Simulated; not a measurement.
# TiCd3: a trial structure relaxed

Aim: relax TiCd3 from this start, Li3N type (P6/mmm, No. 191), and see where it ends.

Computed with an electronic-structure code (DFT PBE, scalar-relativistic, plane waves, PAW, unless a step's input says otherwise).

### Step 1. The structure to begin with

It takes space group P6/mmm (No. 191, hexagonal). The conventional cell has a = 4.485 Å, b = 4.485 Å, c = 4.733 Å, α = 90.00°, β = 90.00°, γ = 120.00°. Ti (site symmetry 6/mmm) is surrounded by 8 Cd at 2.37 to 2.59 Å. Around Cd (site symmetry 6/mmm) lie 2 Ti at 2.37 Å. Cd (site symmetry -6m2) has 3 Ti at 2.59 Å and 3 Cd at 2.59 Å as nearest neighbours.

As a file:

```
Ti Cd
1.0
     4.48478    0.00000    0.00000
    -2.24239    3.88393    0.00000
     0.00000    0.00000    4.73322
Ti Cd
1 3
Cartesian
  0.0000 0.0000 0.0000
  0.0000 0.0000 2.3666
  0.0000 2.5893 0.0000
  2.2424 1.2946 0.0000
```

### Step 2. A first look at the start

input.yaml

```yaml
crystal:
  lattice:
    - [4.4847780573, 0.0, 0.0]
    - [-2.2423890286, 3.883931728, 0.0]
    - [0.0, 0.0, 4.7332178492]
  atoms:
    - { symbol: Ti, position: [0.0, 0.0, 0.0] }
    - { symbol: Cd, position: [0.0, 0.0, 0.5] }
    - { symbol: Cd, position: [0.3333333333, 0.6666666667, 0.0] }
    - { symbol: Cd, position: [0.6666666667, 0.3333333333, 0.0] }
basis:
  ecutwfc: 420
kpoints:
  mp_grid: { grid: [6, 6, 4] }
hamiltonian:
  xc: pbe
scf:
  occupations: { method: gaussian, width: 0.1 }
  lower_state_search: "off"
output:
  forces: true
  stress: true
  eigenvalues: true
```

Started as:

```
> dft run input.yaml --threads 1 --pin off --max-ram 2560MiB --backend cpu --events-out ev --progress --plain --runs-dir out
```

Log, cut to the lines that bear on the results:

```text
Warning: RAYON_NUM_THREADS=1 ignored (pool sized by the plan → 1); use --threads N
[...]
Pseudopotentials: kind: paw
Pseudopotential: Ti, paw, valence charge 12, recommended cutoff 420 eV (normal), Ti.paw
Pseudopotential: Cd, paw, valence charge 20, recommended cutoff 420 eV (normal), Cd.paw
Functional definition: PBE
[...]
Crystal: 4 atoms, lattice volume = 82.446 Å³
Basis set: ecut = 420 eV, 1629 PW (Γ), exchange–correlation on 60×60×64 points (8 copies of the dense FFT grid, shifted against one another)
Bands: 44, of which v1, the nominal top of the filled ones, is band 36 counted from 1 (35 counted from 0)
Symmetry: 24 space group operations
Space group: P6/mmm (ITA 191), of the structure as read, at distance tolerance 4.4e-5 Å
k-points: 21 of 144
[...]
SCF iter   1: F=—  HF=-27258.670125 eV  |F-HF|=—  |Δ(HF+E_count)|=         —  Δρ=4.05e-3  dr2=8.39e-3  ethr=1.77e-3  ⟨swp⟩=5.8  Hψ=3131  notcnv=0  defer=6
[...]
SCF iter   7: F=-27258.668119 eV  HF=-27258.668119 eV  |F-HF|=4.08e-8  |Δ(HF+E_count)|=   6.28e-8  Δρ=7.41e-6  dr2=5.06e-8  ethr=1.39e-10  ⟨swp⟩=8.2  Hψ=3159  notcnv=0
[...]
SCF converged after 7 iterations
Free energy (F): -27258.668119 eV
[...]
E sigma→0 (E₀):  -27258.659256 eV
Entropy (-TS):   -0.017726 eV (-4.431 meV/atom)
Fermi energy:    13.683146 eV
[...]
--- Forces (eV/Å), atoms counted from 1 ---
  atom   1  Ti     0.00000000    -0.00000000     0.00000000
  atom   2  Cd    -0.00000000    -0.00000000     0.00000000
  atom   3  Cd     0.00000000    -0.00000000     0.00000000
  atom   4  Cd    -0.00000000     0.00000000    -0.00000000
[...]
--- Stress (GPa, compression-positive) ---
       30.304460      -0.000000       0.000000
       -0.000000      30.304460      -0.000000
        0.000000      -0.000000      31.822141
  P = ⅓ Tr σ = 30.8104 GPa (308.104 kbar)
--- Band table (eV; the first three rows and the last of 21) ---
[...]
```

Wall time 6 s (1 thread of AMD EPYC 7R43 (Zen 3), shared host); peak memory 0.42 GiB.

From the probe: pressure 30.8 GPa, largest force 0.00 eV/Å, gap on this mesh none (metal). Stress or forces are large, so a loose relaxation on a coarse mesh comes first.

### Step 3. Rough relaxation on the coarse mesh

Edit input.yaml of step 2 so:

```diff
@@ -23 +23,6 @@
   eigenvalues: true
+relax:
+  adjacent_minimum: "off"
+  f_tol: 0.04
+  max_steps: 70
+  cell: { stress_tol: 0.4 }
```

Started as:

```
> dft run input.yaml --threads 1 --pin off --max-ram 2560MiB --backend cpu --events-out ev --progress --plain --runs-dir out
```

Log:

```text
Warning: RAYON_NUM_THREADS=1 ignored (pool sized by the plan → 1); use --threads N
Engine: dft, x86_64-unknown-linux-gnu
[... 4 set-up lines as earlier in the session ...]
  parameter kappa = 0.804
  parameter beta = 0.06672455060314922
  exchange = pbe_x(kappa = kappa, mu = beta*pi^2/3)
  correlation = pbe_c(beta = beta)
Crystal: 4 atoms, lattice volume = 82.446 Å³
Basis set: ecut = 420 eV, 1629 PW (Γ), exchange–correlation on 60×60×64 points (8 copies of the dense FFT grid, shifted against one another)
Bands: 44, of which v1, the nominal top of the filled ones, is band 36 counted from 1 (35 counted from 0)
[... 2 set-up lines as earlier in the session ...]
k-points: 21 of 144
Non-local potential: Ti, projectors of the file, l = 0: 3, l = 1: 2, l = 2: 3, l = 3: 1
Non-local potential: Cd, projectors of the file, l = 0: 3, l = 1: 2, l = 2: 2, l = 3: 1
PAW form: soft (Blöchl's): semilocal exchange-correlation on the pseudo side does not see the compensation charge
PAW one-centre angular grid: Ti, 590 points (default); XC on 64 Gauss nodes
PAW one-centre angular grid: Cd, 590 points (default); XC on 64 Gauss nodes
Initial density: superposition of atomic densities (neutral atoms: chi_scale 0, normalization atom), corrected by the library's trained network
Initial wavefunctions: pseudopotential atomic-orbital guess
Functional: x = pbe(κ = 0.804, μ = 0.2195149727645171), c = pbe(β = 0.06672455060314922)
SCF iter   1: F=—  HF=-27258.670126 eV  |F-HF|=—  |Δ(HF+E_count)|=         —  Δρ=4.05e-3  dr2=8.39e-3  ethr=1.77e-3  ⟨swp⟩=5.8  Hψ=3131  notcnv=0  defer=6
preconditioner: auto → LDOS  [metal: Δε(μ)=0.025 eV  Ē_g=10.799 eV  σ=0.100 eV  W_gap=0.14  n_scr=22 (ndim 8)  ℏωp=25.9 eV  f_vac=0.101  D(μ)=3.63/eV (n_scr^D=28)  β→1.0]
SCF iter   2: F=—  HF=-27258.670093 eV  |F-HF|=—  |Δ(HF+E_count)|=   3.30e-5  Δρ=3.28e-3  dr2=6.05e-3  ethr=1.17e-5  ⟨swp⟩=2.0  Hψ=1875  notcnv=0  defer=10
SCF iter   3: F=—  HF=-27258.668120 eV  |F-HF|=—  |Δ(HF+E_count)|=   1.97e-3  Δρ=6.29e-4  dr2=2.44e-4  ethr=8.40e-6  ⟨swp⟩=2.0  Hψ=1581  notcnv=0  defer=10
SCF iter   4: F=—  HF=-27258.668074 eV  |F-HF|=—  |Δ(HF+E_count)|=   4.60e-5  Δρ=1.45e-4  dr2=1.18e-5  ethr=3.39e-7  ⟨swp⟩=2.0  Hψ=1518  notcnv=0  defer=10
SCF iter   5: F=—  HF=-27258.668118 eV  |F-HF|=—  |Δ(HF+E_count)|=   4.40e-5  Δρ=4.77e-5  dr2=1.25e-6  ethr=1.63e-8  ⟨swp⟩=2.0  Hψ=976  notcnv=0  defer=10
SCF iter   6: F=—  HF=-27258.668119 eV  |F-HF|=—  |Δ(HF+E_count)|=   4.81e-7  Δρ=1.63e-5  dr2=1.76e-7  ethr=1.74e-9  ⟨swp⟩=2.0  Hψ=1161  notcnv=0  defer=10
SCF iter   7: F=-27258.668119 eV  HF=-27258.668119 eV  |F-HF|=4.09e-8  |Δ(HF+E_count)|=   6.28e-8  Δρ=7.42e-6  dr2=5.08e-8  ethr=1.39e-10  ⟨swp⟩=8.2  Hψ=3160  notcnv=0
SCF 1 converged in 7 iterations: F = -27258.668119 eV  dr2 = 5.08e-8
relax step   1: F+E_penalty+E_count = -27258.66811895 eV  Δ(F+E_penalty+E_count) = +0.000e0 eV  max|allowed force component| = 6.476e-17 eV/Å  Δτ_max = 0.0000 Å  P = +30.810 GPa  Ω = 82.446 Å³  (7 SCF iters, dr2 threshold 1.00e-7 eV, accepted)
Crystal: 4 atoms, lattice volume = 94.679 Å³
Basis set: ecut = 420 eV, 1883 PW (Γ), exchange–correlation on 60×60×64 points (8 copies of the dense FFT grid, shifted against one another)
Initial density: handed on by an earlier stage of this run
Initial wavefunctions: those handed on with the density
iter 1 solved again at ethr=1.67e-3 eV; its pass at ethr=3.10e-3 eV (dr2=1.20e0 eV) is discarded
SCF iter   1: F=—  HF=-27260.471481 eV  |F-HF|=—  |Δ(HF+E_count)|=         —  Δρ=2.48e-2  dr2=1.20e0  ethr=1.67e-3  ⟨swp⟩=1.0  Hψ=4654  notcnv=0
preconditioner: auto → LDOS  [metal: Δε(μ)=0.090 eV  Ē_g=10.518 eV  σ=0.100 eV  W_gap=0.45  n_scr=22 (ndim 8)  ℏωp=24.1 eV  f_vac=0.122  D(μ)=3.10/eV (n_scr^D=20)  β→1.0]
SCF iter   2: F=—  HF=-27260.345489 eV  |F-HF|=—  |Δ(HF+E_count)|=   1.26e-1  Δρ=1.58e-2  dr2=1.69e-1  ethr=1.66e-3  ⟨swp⟩=2.5  Hψ=1530  notcnv=0
SCF iter   3: F=—  HF=-27260.304975 eV  |F-HF|=—  |Δ(HF+E_count)|=   4.05e-2  Δρ=6.67e-3  dr2=5.17e-2  ethr=2.35e-4  ⟨swp⟩=2.0  Hψ=1889  notcnv=0  defer=57
SCF iter   4: F=—  HF=-27260.296513 eV  |F-HF|=—  |Δ(HF+E_count)|=   8.46e-3  Δρ=2.51e-3  dr2=1.04e-2  ethr=7.18e-5  ⟨swp⟩=2.0  Hψ=1223  notcnv=0  defer=57
SCF iter   5: F=—  HF=-27260.295218 eV  |F-HF|=—  |Δ(HF+E_count)|=   1.30e-3  Δρ=6.86e-4  dr2=4.27e-4  ethr=1.44e-5  ⟨swp⟩=2.0  Hψ=927  notcnv=0  defer=57
SCF iter   6: F=—  HF=-27260.295238 eV  |F-HF|=—  |Δ(HF+E_count)|=   2.09e-5  Δρ=2.59e-4  dr2=5.70e-5  ethr=5.93e-7  ⟨swp⟩=2.0  Hψ=1206  notcnv=0  defer=57
SCF iter   7: F=—  HF=-27260.295433 eV  |F-HF|=—  |Δ(HF+E_count)|=   1.95e-4  Δρ=1.56e-4  dr2=1.53e-5  ethr=7.92e-8  ⟨swp⟩=2.0  Hψ=1432  notcnv=0  defer=57
SCF iter   8: F=-27260.295429 eV  HF=-27260.295429 eV  |F-HF|=2.80e-7  |Δ(HF+E_count)|=   4.36e-6  Δρ=3.03e-5  dr2=3.88e-7  ethr=5.56e-10  ⟨swp⟩=7.6  Hψ=4585  notcnv=0
SCF 2 converged in 8 iterations: F = -27260.295429 eV  dr2 = 3.88e-7
relax step   2: F+E_penalty+E_count = -27260.29542903 eV  Δ(F+E_penalty+E_count) = -1.627e0 eV  max|allowed force component| = 4.626e-17 eV/Å  Δτ_max = 0.0000 Å  P = +13.687 GPa  Ω = 94.679 Å³  energy of the carried Pulay correction = -4.529e-3 eV  (8 SCF iters, dr2 threshold 4.00e-7 eV, accepted)
Crystal: 4 atoms, lattice volume = 104.539 Å³
Basis set: ecut = 420 eV, 2021 PW (Γ), exchange–correlation on 60×60×64 points (8 copies of the dense FFT grid, shifted against one another)
iter 1 solved again at ethr=6.82e-4 eV; its pass at ethr=3.10e-3 eV (dr2=4.91e-1 eV) is discarded
SCF iter   1: F=—  HF=-27260.978256 eV  |F-HF|=—  |Δ(HF+E_count)|=         —  Δρ=1.49e-2  dr2=4.88e-1  ethr=6.82e-4  ⟨swp⟩=1.0  Hψ=4655  notcnv=0
preconditioner: auto → LDOS  [metal: Δε(μ)=0.062 eV  Ē_g=9.958 eV  σ=0.100 eV  W_gap=0.33  n_scr=22 (ndim 8)  ℏωp=23.0 eV  f_vac=0.152  D(μ)=3.18/eV (n_scr^D=20)  β→1.0]
SCF iter   2: F=—  HF=-27260.932246 eV  |F-HF|=—  |Δ(HF+E_count)|=   4.60e-2  Δρ=9.49e-3  dr2=6.79e-2  ethr=6.78e-4  ⟨swp⟩=2.1  Hψ=1516  notcnv=0
SCF iter   3: F=—  HF=-27260.914263 eV  |F-HF|=—  |Δ(HF+E_count)|=   1.80e-2  Δρ=3.26e-3  dr2=1.37e-2  ethr=9.43e-5  ⟨swp⟩=2.0  Hψ=1825  notcnv=0  defer=32
SCF iter   4: F=—  HF=-27260.912036 eV  |F-HF|=—  |Δ(HF+E_count)|=   2.23e-3  Δρ=1.14e-3  dr2=2.43e-3  ethr=1.90e-5  ⟨swp⟩=2.0  Hψ=1247  notcnv=0  defer=32
SCF iter   5: F=—  HF=-27260.911806 eV  |F-HF|=—  |Δ(HF+E_count)|=   2.30e-4  Δρ=2.60e-4  dr2=7.27e-5  ethr=3.38e-6  ⟨swp⟩=2.0  Hψ=924  notcnv=0  defer=32
SCF iter   6: F=—  HF=-27260.912319 eV  |F-HF|=—  |Δ(HF+E_count)|=   5.13e-4  Δρ=8.74e-5  dr2=6.66e-6  ethr=1.01e-7  ⟨swp⟩=2.0  Hψ=1276  notcnv=0  defer=32
SCF iter   7: F=—  HF=-27260.912319 eV  |F-HF|=—  |Δ(HF+E_count)|=   2.64e-7  Δρ=3.98e-5  dr2=1.27e-6  ethr=9.26e-9  ⟨swp⟩=2.0  Hψ=1497  notcnv=0  defer=32
SCF iter   8: F=-27260.912319 eV  HF=-27260.912319 eV  |F-HF|=7.96e-9  |Δ(HF+E_count)|=   1.06e-7  Δρ=8.09e-6  dr2=4.59e-8  ethr=5.56e-10  ⟨swp⟩=7.9  Hψ=3911  notcnv=0
SCF 3 converged in 8 iterations: F = -27260.912319 eV  dr2 = 4.59e-8
relax step   3: F+E_penalty+E_count = -27260.91231915 eV  Δ(F+E_penalty+E_count) = -6.169e-1 eV  max|allowed force component| = 4.973e-17 eV/Å  Δτ_max = 0.0000 Å  P = +5.869 GPa  Ω = 104.539 Å³  energy of the carried Pulay correction = -7.719e-3 eV  (8 SCF iters, dr2 threshold 4.00e-7 eV, accepted)
[... 12 lines left out ...]
relax step   4: F+E_penalty+E_count = -27261.12225394 eV  Δ(F+E_penalty+E_count) = -2.099e-1 eV  max|allowed force component| = 1.272e-16 eV/Å  Δτ_max = 0.0000 Å  P = +0.925 GPa  Ω = 113.277 Å³  energy of the carried Pulay correction = -1.026e-2 eV  (7 SCF iters, dr2 threshold 4.00e-7 eV, accepted)
[... 11 lines left out ...]
relax step   5: F+E_penalty+E_count = -27261.13193044 eV  Δ(F+E_penalty+E_count) = -9.676e-3 eV  max|allowed force component| = 3.701e-17 eV/Å  Δτ_max = 0.0000 Å  P = -0.096 GPa  Ω = 115.294 Å³  energy of the carried Pulay correction = -1.080e-2 eV  (6 SCF iters, dr2 threshold 4.00e-7 eV, accepted)
[... 13 lines left out ...]
relax step   6: F+E_penalty+E_count = -27261.20409116 eV  Δ(F+E_penalty+E_count) = -7.216e-2 eV  max|allowed force component| = 8.789e-17 eV/Å  Δτ_max = 0.0000 Å  P = +1.261 GPa  Ω = 115.294 Å³  stress off target by 2.42e0 GPa  SCF on the basis re-selected at this cell (its energy is not comparable with the rows above)  (8 SCF iters)
[... 12 lines left out ...]
relax step   7: F+E_penalty+E_count = -27261.22620640 eV  Δ(F+E_penalty+E_count) = -2.212e-2 eV  max|allowed force component| = 7.401e-17 eV/Å  Δτ_max = 0.0000 Å  P = +0.507 GPa  Ω = 117.879 Å³  energy of the carried Pulay correction = -6.556e-4 eV  (6 SCF iters, dr2 threshold 4.00e-7 eV, accepted)
[... 11 lines left out ...]
relax step   8: F+E_penalty+E_count = -27261.23132886 eV  Δ(F+E_penalty+E_count) = -5.122e-3 eV  max|allowed force component| = 5.204e-17 eV/Å  Δτ_max = 0.0000 Å  P = +0.038 GPa  Ω = 119.755 Å³  energy of the carried Pulay correction = -1.160e-3 eV  (5 SCF iters, dr2 threshold 4.00e-7 eV, accepted)
iter 1 solved again at ethr=1.54e-7 eV; its pass at ethr=3.10e-3 eV (dr2=1.11e-4 eV) is discarded
SCF iter   1: F=—  HF=-27261.231934 eV  |F-HF|=—  |Δ(HF+E_count)|=         —  Δρ=1.26e-4  dr2=1.66e-6  ethr=1.54e-7  ⟨swp⟩=3.0  Hψ=5436  notcnv=0
preconditioner: auto → LDOS  [metal: Δε(μ)=0.088 eV  Ē_g=9.262 eV  σ=0.100 eV  W_gap=0.39  n_scr=22 (ndim 8)  ℏωp=21.5 eV  f_vac=0.182  D(μ)=2.51/eV (n_scr^D=20)  β→1.0]
SCF iter   2: F=—  HF=-27261.232299 eV  |F-HF|=—  |Δ(HF+E_count)|=   3.65e-4  Δρ=3.13e-5  dr2=9.48e-7  ethr=2.31e-9  ⟨swp⟩=2.0  Hψ=1663  notcnv=0
SCF iter   3: F=—  HF=-27261.232299 eV  |F-HF|=—  |Δ(HF+E_count)|=   4.53e-7  Δρ=1.64e-5  dr2=2.33e-7  ethr=1.32e-9  ⟨swp⟩=2.0  Hψ=1633  notcnv=0
SCF iter   4: F=—  HF=-27261.232299 eV  |F-HF|=—  |Δ(HF+E_count)|=   1.75e-7  Δρ=2.52e-6  dr2=5.27e-9  ethr=3.23e-10  ⟨swp⟩=2.0  Hψ=1524  notcnv=0
SCF iter   5: F=-27261.232299 eV  HF=-27261.232299 eV  |F-HF|=1.06e-10  |Δ(HF+E_count)|=   1.93e-8  Δρ=1.32e-6  dr2=1.86e-9  ethr=3.56e-12  ⟨swp⟩=4.5  Hψ=3023  notcnv=0
SCF 9 converged in 5 iterations: F = -27261.232299 eV  dr2 = 1.86e-9
relax step   9: F+E_penalty+E_count = -27261.23229888 eV  Δ(F+E_penalty+E_count) = -9.700e-4 eV  max|allowed force component| = 7.864e-17 eV/Å  Δτ_max = 0.0000 Å  P = +0.026 GPa  Ω = 119.755 Å³  stress off target by 1.13e-1 GPa  SCF on the basis re-selected at this cell (its energy is not comparable with the rows above)  (5 SCF iters)
basis re-selected at this cell: Δ(F+E_penalty+E_count) = -9.700e-4 eV, ΔP = -0.012 GPa vs the last step (what re-selecting the basis moved, of the pressure what is left beyond the Pulay correction that the steps carried, after the strain that the cell walked since its last selection, with what the two solves' SCF thresholds leave and, on support functions, any second-order correction that the steps lacked; it is no measure of the basis error at this ecutwfc). This SCF's stress stands 1.13e-1 GPa from its target on what of the cell is left free (relax.cell.stress_tol is 4.00e-1 GPa) and its largest allowed force component is 7.86e-17 eV/Å (relax.f_tol is 4.00e-2 eV/Å): within both
SCF converged after 5 iterations
Free energy (F): -27261.232299 eV
Harris-Foulkes:  -27261.232299 eV  (|F-HF|=1.06e-10)
Internal energy: -27261.219768 eV  (E = F + TS)
E sigma→0 (E₀):  -27261.226033 eV
Entropy (-TS):   -0.012531 eV (-3.133 meV/atom)
Fermi energy:    8.321116 eV
--- Per-component energies (eV) ---
  E_band       = -1745.009337
  E_kinetic    = 1784.633202
  E_local      = -13175.744966  (includes V_loc(G=0)·N_el)
  E_nonlocal   = 103.381811
  E_hartree    = 6055.669222
  E_xc         = -626.864221
  E_vxc        = -785.618259  (∫ρ·V_xc dr)
  E_paw        = -13291.916643  (= ΣΔE_a)
  E_vpaw       = -1783.004801  (= ΣTr[D̂ρ^β])
  E_aug_tail   = 0.000167  (compensation charges beyond the density's cutoff)
  E_ewald      = -8110.378339
  E_smearing   = -0.012531  (= −TS)
  E_closure    = 0.000000  (closes the sum)
  Σ components = -27261.232299   (vs F -27261.232299, Δ=0.00e0)
--- Forces (eV/Å), atoms counted from 1 ---
  atom   1  Ti     0.00000000     0.00000000     0.00000000
  atom   2  Cd    -0.00000000    -0.00000000     0.00000000
  atom   3  Cd    -0.00000000     0.00000000    -0.00000000
  atom   4  Cd     0.00000000    -0.00000000     0.00000000
  max |Σ_I F_I| component: 1.85e-17 eV/Å
--- Stress (GPa, compression-positive) ---
       -0.017865      -0.000000      -0.000000
       -0.000000      -0.017865      -0.000000
       -0.000000      -0.000000       0.112832
  P = ⅓ Tr σ = 0.0257 GPa (0.257 kbar)
--- Band table (eV; the first three rows and the last of 21) ---
  k-point 0: bands = ["-94.2450", "-94.2390", "-93.8697", "-55.3188", "-55.3188", "-55.2770", "-55.2770", "-55.2478", "-55.2404", "-54.9443", "-54.9094", "-54.9094", "-48.8726", "-25.1679", "-25.1679", "-25.1116", "-0.6638", "-0.3550", "-0.3550", "-0.2448", "-0.2448", "-0.1574", "-0.1574", "0.0343", "0.0959", "0.0959", "0.2883", "0.3340", "0.3340", "0.3364", "0.3364", "2.0832", "6.1821", "7.5532", "7.5532", "7.7554", "9.1730", "9.1730", "10.9289", "11.3488", "11.3490", "11.3490", "13.3242", "13.3242"]
  k-point 1: bands = ["-94.2450", "-94.2390", "-93.8697", "-55.3189", "-55.3189", "-55.2770", "-55.2770", "-55.2478", "-55.2404", "-54.9444", "-54.9095", "-54.9095", "-48.8725", "-25.1679", "-25.1679", "-25.1128", "-0.6584", "-0.3548", "-0.3548", "-0.2518", "-0.2518", "-0.1708", "-0.1708", "0.0873", "0.1363", "0.1363", "0.2906", "0.3156", "0.3156", "0.3417", "0.3417", "2.2578", "5.4096", "7.5572", "7.5572", "8.0312", "8.9905", "8.9905", "11.4598", "11.4984", "11.8497", "11.8497", "13.4175", "13.4175"]
  k-point 2: bands = ["-94.2450", "-94.2390", "-93.8697", "-55.3189", "-55.3189", "-55.2770", "-55.2770", "-55.2478", "-55.2404", "-54.9444", "-54.9094", "-54.9094", "-48.8724", "-25.1679", "-25.1679", "-25.1140", "-0.6536", "-0.3546", "-0.3546", "-0.2587", "-0.2587", "-0.1820", "-0.1820", "0.1411", "0.1879", "0.1879", "0.2814", "0.2814", "0.2929", "0.3492", "0.3492", "2.4945", "4.7644", "7.5613", "7.5613", "8.1335", "8.8418", "8.8418", "11.5918", "11.9321", "12.6065", "12.6065", "13.5307", "13.5307"]
  k-point 20: bands = ["-94.2420", "-94.2420", "-93.8697", "-55.3229", "-55.2979", "-55.2979", "-55.2730", "-55.2441", "-55.2441", "-54.9444", "-54.9095", "-54.9095", "-48.8721", "-25.1685", "-25.1685", "-25.1140", "-0.9212", "-0.5767", "-0.5767", "-0.3714", "-0.0601", "-0.0601", "0.1605", "0.1859", "0.1859", "0.2323", "0.2323", "0.2946", "0.3462", "0.3462", "0.5224", "5.0874", "5.0874", "6.1020", "6.2914", "7.9130", "7.9130", "8.2642", "9.1089", "9.1089", "10.6687", "10.6687", "15.3872", "15.4401"]
--- Relaxed structure (7 steps of the walk, 7 accepted, 2 SCFs on fresh bases) ---
  F+E_penalty+E_count = -27261.23229888 eV   max|allowed force component| = 7.864e-17 eV/Å   (the final SCF, on the basis selected at the relaxed cell)
  cell:  # Å, volume = 119.7549 Å³
    - [4.9429346833991925, -3.18165174459919e-11, 1.5912135758533476e-28]
    - [-2.4714673416720423, 4.2807070050868, -2.140905146869842e-17]
    - [-2.234100422522062e-33, -2.6090495828167535e-17, 5.659694841266756]
  atoms:
    - { symbol: Ti, position: [-1.2921148459150959e-33, -5.010365401093e-35, -3.7092061506874214e-68] }
    - { symbol: Cd, position: [9.62964972193618e-34, -7.703719777548943e-34, 0.5] }
    - { symbol: Cd, position: [0.3333333333333334, 0.6666666666666667, 7.703719777548943e-34] }
    - { symbol: Cd, position: [0.6666666666666667, 0.3333333333333333, 1.925929944387236e-34] }
```

It took 66 s on 1 thread of AMD EPYC 7R43 (Zen 3), shared host; peak memory 0.48 GiB.

Relaxation path:

| step | energy from step 1 (eV/cell) | largest force component (eV/Å) | pressure (GPa) | volume (Å³) |
| --- | --- | --- | --- | --- |
| 1 | 0.0000 | 0.0000 | 30.81 | 82.45 |
| 2 | -1.6273 | 0.0000 | 13.69 | 94.68 |
| 3 | -2.2442 | 0.0000 | 5.87 | 104.54 |
| 4 | -2.4541 | 0.0000 | 0.92 | 113.28 |
| 5 | -2.4638 | 0.0000 | -0.10 | 115.29 |
| 6 | -2.5360 | 0.0000 | 1.26 | 115.29 |
| 7 | -2.5581 | 0.0000 | 0.51 | 117.88 |
| 8 | -2.5632 | 0.0000 | 0.04 | 119.75 |
| 9 | -2.5642 | 0.0000 | 0.03 | 119.75 |

Step 1 is the start. Steps 6, 9 each repeat the geometry before them on a plane-wave basis chosen anew, so the energy can jump there without any move.

|  | before | after | change |
| --- | --- | --- | --- |
| a (Å) | 4.485 | 4.943 | +10.2 % |
| b (Å) | 4.485 | 4.943 | +10.2 % |
| c (Å) | 4.733 | 5.660 | +19.6 % |
| volume (Å³/atom) | 20.61 | 29.94 | +45.3 % |
| shortest distance (Å) | 2.367 | 2.830 | +19.6 % |
| space group (0.01 Å) | P6/mmm | P6/mmm | same |

Forces and stress were held to the start's 24 operations: a distortion of lower symmetry was not tested.

[end of part 1 of 2]
